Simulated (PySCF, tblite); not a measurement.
# C3H6As radical: geometry, infrared bands and EPR parameters

Aim: predict the infrared bands and EPR parameters of C3H6As radical (`C=CC[AsH]`).

The runs use tblite 0.8.0 and PySCF 2.14.0, with density-fitted response routines of our own; the level of theory stands in each step. All values are computed, except where a source is named. Atoms count from 0, in the outputs and in this text.

### 1 Starting geometry

10 atoms, charge 0, multiplicity 2; geometry from: force field or distance geometry start.

Bonds of the start (Å): C0–C1 1.32, C1–C2 1.50, C2–As3 1.97, C0–H4 1.08, C0–H5 1.09, C1–H6 1.09, C2–H7 1.10, C2–H8 1.11, As3–H9 1.55.

### 2 Relaxing the molecule with GFN2-xTB

What the job is given:

```
{"job": {"kind": "relax", "xc": "GFN2-xTB", "basis": "xTB"}, "charge": 0, "multiplicity": 2}
C     -0.931800     1.044200     0.277000
C     -0.438500    -0.103700     0.707300
C      0.349700    -1.027300    -0.181200
As     2.128100    -0.272100    -0.574400
H     -0.802200     1.363300    -0.743200
H     -1.513600     1.680300     0.948300
H     -0.613400    -0.405800     1.741200
H      0.480500    -1.998500     0.324600
H     -0.205500    -1.193400    -1.133500
H      1.555700     0.917600    -1.388600
```

The run is started by

```bash
> OMP_NUM_THREADS=1 python probes_run.py task.json out
```

The driver reads the jobs from task.json and runs them one after another.

Standard output:

```text
step      E/eV     max force
  0    -319.89464    0.719
  1    -319.91798    0.335
  2    -319.92803    0.239
  3    -319.93051    0.218
  4    -319.93220    0.118
  5    -319.93389    0.121
  6    -319.93505    0.106
  7    -319.93588    0.090
  8    -319.93651    0.073
  9    -319.93721    0.076
 10    -319.93808    0.090
 11    -319.93914    0.106
 12    -319.94040    0.101
 13    -319.94198    0.118
 14    -319.94407    0.149
 15    -319.94689    0.174
 16    -319.95031    0.171
 17    -319.95376    0.192
 18    -319.95709    0.190
 19    -319.96026    0.176
 20    -319.96343    0.222
 21    -319.96676    0.192
 22    -319.96989    0.161
 23    -319.97281    0.172
 24    -319.97564    0.247
 25    -319.97908    0.346
 26    -319.98364    0.245
 27    -319.98962    0.218
 28    -319.99118    0.162
 29    -319.99290    0.089
 30    -319.99393    0.078
 31    -319.99477    0.077
 32    -319.99537    0.066
 33    -319.99579    0.054
 34    -319.99614    0.052
 35    -319.99650    0.044
 36    -319.99680    0.048
 37    -319.99701    0.039
 38    -319.99715    0.033
 39    -319.99729    0.032
 40    -319.99743    0.037
 41    -319.99756    0.025
 42    -319.99765    0.021
 43    -319.99770    0.022
 44    -319.99775    0.022
 45    -319.99781    0.025
 46    -319.99789    0.030
 47    -319.99797    0.025
 48    -319.99806    0.028
 49    -319.99817    0.040
 50    -319.99833    0.046
 51    -319.99851    0.042
 52    -319.99866    0.033
 53    -319.99875    0.036
 54    -319.99882    0.033
 55    -319.99891    0.027
 56    -319.99902    0.025
 57    -319.99911    0.021
 58    -319.99915    0.017
 59    -319.99918    0.019
 60    -319.99921    0.018
 61    -319.99923    0.013
 62    -319.99924    0.009
```

Relaxation path: (not every step is listed)

```
step  energy from step 0 (eV)  largest force (eV/Å)
   0                   0.0000                0.7187
   1                  -0.0233                0.3353
   2                  -0.0334                0.2387
   3                  -0.0359                0.2180
   4                  -0.0376                0.1180
   5                  -0.0393                0.1209
   6                  -0.0404                0.1063
   7                  -0.0412                0.0903
   8                  -0.0419                0.0735
  12                  -0.0458                0.1014
  16                  -0.0557                0.1709
  20                  -0.0688                0.2221
  24                  -0.0810                0.2470
  28                  -0.0965                0.1620
  32                  -0.1007                0.0656
  36                  -0.1022                0.0485
  40                  -0.1028                0.0367
  44                  -0.1031                0.0219
  48                  -0.1034                0.0284
  52                  -0.1040                0.0330
  56                  -0.1044                0.0250
  57                  -0.1045                0.0212
  58                  -0.1045                0.0166
  59                  -0.1045                0.0192
  60                  -0.1046                0.0184
  61                  -0.1046                0.0134
  62                  -0.1046                0.0092
```

Distances of close pairs at the start and the end, largest changes first:

```
  bond  before (Å)  after (Å)  change (Å)
As3–H9       1.551      1.512      -0.039
C2–As3       1.972      1.999      +0.028
 C2–H8       1.115      1.092      -0.023
 C1–C2       1.505      1.484      -0.021
 C0–H5       1.093      1.077      -0.016
 C2–H7       1.103      1.093      -0.010
 C1–H6       1.091      1.085      -0.007
 C0–H4       1.077      1.079      +0.002
```

The end geometry stands in the next job.

### 3 Infrared spectrum with GFN2-xTB

What the job is given:

```
{"job": {"kind": "ir", "xc": "GFN2-xTB", "basis": "xTB"}, "charge": 0, "multiplicity": 2}
C     -1.144334     0.973342     0.276315
C     -0.331517     0.003413     0.660333
C      0.299858    -0.976849    -0.257502
As     2.239037    -0.544233    -0.481054
H     -1.431958     1.092272    -0.756320
H     -1.563037     1.678918     0.973739
H     -0.058205    -0.092361     1.705523
H      0.232102    -1.986949     0.153885
H     -0.189019    -0.964806    -1.233823
H      1.955956     0.821907    -1.063624
```

Standard output:

```text
mode    cm-1     km/mol
  1      86.2      0.21
  2     169.7      0.59
  3     209.8      0.42
  4     400.9      8.78
  5     512.9     41.11
  6     648.7      7.19
  7     683.0      1.56
  8     852.1     30.54
  9     880.4     24.14
 10     952.6     19.30
 11    1006.6      8.45
 12    1037.8      7.31
 13    1163.5     21.73
 14    1179.9      6.39
 15    1291.8      3.76
 16    1409.1      4.55
 17    1443.3      0.42
 18    1697.3     28.94
 19    1881.6    754.74
 20    2938.1     48.69
 21    2946.3     34.14
 22    3024.2     51.62
 23    3090.6     25.21
 24    3120.1     51.92
```

Which atoms move in the most intense modes:

```
cm⁻¹  km/mol                                atoms
 513    41.1  C2 40 %, H5 13 %, As3 12 %, C1 11 %
 852    30.5   H9 28 %, C2 19 %, H7 14 %, H8 14 %
1697    28.9                     C1 50 %, C0 41 %
1882   754.7                              H9 99 %
2938    48.7                     H7 71 %, H8 20 %
2946    34.1                     H8 73 %, H7 22 %
3024    51.6                              H6 92 %
3120    51.9                     H5 71 %, H4 19 %
```

### 4 g tensor and hyperfine couplings: B3LYP/def2-TZVP-core+pcH-1

Settings changed since step 3:

```diff
@@ -1,2 +1,2 @@
-{"job": {"kind": "ir", "xc": "GFN2-xTB", "basis": "xTB"}, "charge": 0, "multiplicity": 2}
+{"job": {"kind": "epr", "basis": "pcH-1"}, "charge": 0, "multiplicity": 2}
 C     -1.144334     0.973342     0.276315
```

With the program's defaults for keys left out, this is: UKS B3LYP, def2-TZVP-core on As, pcH-1 on C H, non-relativistic, mean-field spin-orbit, GIAO.

Standard output:

```text
UKS, coarse grid
  cycle   1  E = -2353.75177999  |g| = 1.37e+00
  cycle   2  E = -2353.71427591  |g| = 7.05e-01
  cycle   3  E = -2353.77402582  |g| = 3.87e-01
  cycle   4  E = -2353.82111258  |g| = 5.02e-02
  cycle   5  E = -2353.82245058  |g| = 1.48e-02
  cycle   6  E = -2353.82254765  |g| = 4.64e-03
  cycle   7  E = -2353.82255586  |g| = 1.74e-03
  cycle   8  E = -2353.82255944  |g| = 6.48e-04
UKS, final grid
  cycle   1  E = -2353.82257479  |g| = 9.97e-04
  cycle   2  E = -2353.82257364  |g| = 1.83e-03
  cycle   3  E = -2353.82257531  |g| = 1.25e-04
  cycle   4  E = -2353.82257532  |g| = 3.76e-05
  cycle   5  E = -2353.82257532  |g| = 1.77e-05
E = -2353.82257532 Eh   <S^2> = 0.7534 (exact 0.7500)
g shifts (ppm)      1          2          3
  rmc          -179       -179       -179
  gc            -22         46         42
  oz_so         130      23329      72857
  total         -68      23199      72721
hyperfine (MHz)  atom isotope    a_iso     a_fc   dipolar eigenvalues
    0   13C       2.18       2.16     -2.75     -1.98      4.73
    1   13C      28.13      28.16     -3.32     -0.87      4.19
    2   13C     -10.82     -11.49     -1.75     -1.04      2.79
    3  75As      -4.12      17.63   -284.62   -270.35    554.97
    4    1H      -2.00      -2.00     -1.23     -0.38      1.62
    5    1H      -1.25      -1.27     -1.61     -0.75      2.36
    6    1H      -0.19      -0.17     -2.85     -1.90      4.75
    7    1H      -0.29      -0.50     -3.23     -1.77      4.99
    8    1H      40.06      40.04     -3.55     -1.96      5.50
    9    1H     -35.41     -36.08    -14.19      3.90     10.29
```

It took 71 s on 1 thread of Arm Neoverse V1, shared host; peak memory 0.9 GiB.

Principal g values 2.00225, 2.02552, 2.07504; g(iso) = 2.03427, against 2.00232 for a free electron.

Mean a(iso) over the nuclei that a row names, and the largest dipolar term of the row (other rows stand at the frozen geometry):

```
nuclei  isotope  a(iso) (MHz)  a(iso) (G, at g = 2.0023)  largest dipolar term (MHz)
    H9       1H         -35.4                      -12.6                       -14.2
    C1      13C          28.1                       10.0                         4.2
H7, H8       1H          19.9                        7.1                         5.5
    C2      13C         -10.8                       -3.9                         2.8
   As3     75As          -4.1                       -1.5                       555.0
    C0      13C           2.2                        0.8                         4.7
    H4       1H          -2.0                       -0.7                         1.6
    H5       1H          -1.3                       -0.4                         2.4
    H6       1H          -0.2                       -0.1                         4.8
```

Mulliken spin populations:

```
atom  value (e)
  C0       0.03
  C1      -0.01
  C2      -0.03
 As3       1.02
  H4       0.00
  H5       0.00
  H6       0.00
  H7       0.00
  H8       0.01
  H9      -0.03
```

In first order the couplings over 0.8 MHz of 1H, 75As give 96 distinct lines over 32.4 G, if the averaged nuclei exchange fast.

The fields below are evaluated on a grid from the run's orbitals.

ELF in a plane through or near 4 of the atoms.

Values, 10 rows by 14 columns:
```
0.00 0.00 0.00 0.00 0.00 0.00 0.00 0.00 0.00 0.00 0.00 0.00 0.00 0.00
0.00 0.00 0.00 0.00 0.00 0.00 0.00 0.00 0.00 0.00 0.00 0.00 0.00 0.00
0.00 0.00 0.00 0.00 0.12 0.66 0.05 0.01 0.03 0.01 0.00 0.00 0.00 0.00
0.00 0.00 0.01 0.01 0.18 0.92 0.22 0.23 0.38 0.22 0.07 0.01 0.00 0.00
0.00 0.20 0.61 0.55 0.36 0.63 0.71 0.25 0.55 0.47 0.62 0.52 0.04 0.00
0.02 0.69 0.92 0.40 0.46 0.70 0.41 0.62 0.91 0.51 1.00 0.99 0.30 0.00
0.01 0.54 0.86 0.60 0.21 0.86 0.17 0.13 0.62 0.47 0.64 0.56 0.02 0.00
0.00 0.05 0.24 0.27 0.90 1.00 0.90 0.01 0.08 0.09 0.03 0.00 0.00 0.00
0.00 0.00 0.00 0.04 0.54 0.96 0.61 0.00 0.00 0.00 0.00 0.00 0.00 0.00
0.00 0.00 0.00 0.00 0.00 0.00 0.00 0.00 0.00 0.00 0.00 0.00 0.00 0.00
```
The map spans 10.1 Å across and 8.9 Å up, centred on the molecule. Atoms in the plane (x, y in Å): C1 (0.5, 0.5), As3 (-2.2, -0.6), H5 (2.4, -0.3), H9 (-1.4, -1.9).

log10 of the density (e/Å³) in the same plane.

Ten even steps from '0' (-4.0) to '9' (1.7):
```
0000000000000000000000000000
0000000000000000000000000000
0000000000000000000000000000
0000000112222111110000000000
0000001223333322222110000000
0000012334444444333221000000
0001222345555555544332100000
0112333445666666655443211000
1223445556666779766554432000
1234456666666788776665532100
1234566887666667777776542100
1334567998655556666665532100
1234556776665444555554322000
1233455667765434444433211000
0123344556664433333322100000
0012233445554322222111000000
0001122334433211000000000000
0000011122221100000000000000
0000000011110000000000000000
0000000000000000000000000000
```
The map spans 10.1 Å across and 8.9 Å up, centred on the molecule. Atoms in the plane (x, y in Å): C1 (0.5, 0.5), As3 (-2.2, -0.6), H5 (2.4, -0.3), H9 (-1.4, -1.9).

On the surface of density 0.002 e/bohr³ the electrostatic potential runs from -0.63 V near C0 to 0.80 V near H7.

The spin density lies nearest to As3 77 %; H9 11 %.

### 5 What came out

```
                                 quantity                  value
strongest single infrared mode (GFN2-xTB)  1882 cm⁻¹, 755 km/mol
             zero-point energy (GFN2-xTB)          46.6 kcal/mol
                           g(iso) (B3LYP)                2.03427
                                     ⟨S²⟩     0.753 (exact 0.75)
       largest a(iso) (averaged by class)    1H on H9, -35.4 MHz
    surface potential, least and greatest     -0.63 V and 0.80 V
```

**Reading.** Relaxing lowered the energy by 0.105 eV in 62 steps; the close pair that moved most is As3–H9, from 1.551 to 1.512 Å. All 24 modes are real, so the xTB geometry is a minimum. The strongest single mode, at 1882 cm⁻¹, moves mainly H9. GFN2-xTB is a fitted tight-binding method: band positions and strengths are rough. Its intensities can rank the bands wrongly. As3 carries the largest spin population, 1.02 e. The isotropic g lies 32.0 ppt above the free-electron value. The hyperfine terms hold no scalar relativity, which the heavier nuclei need.
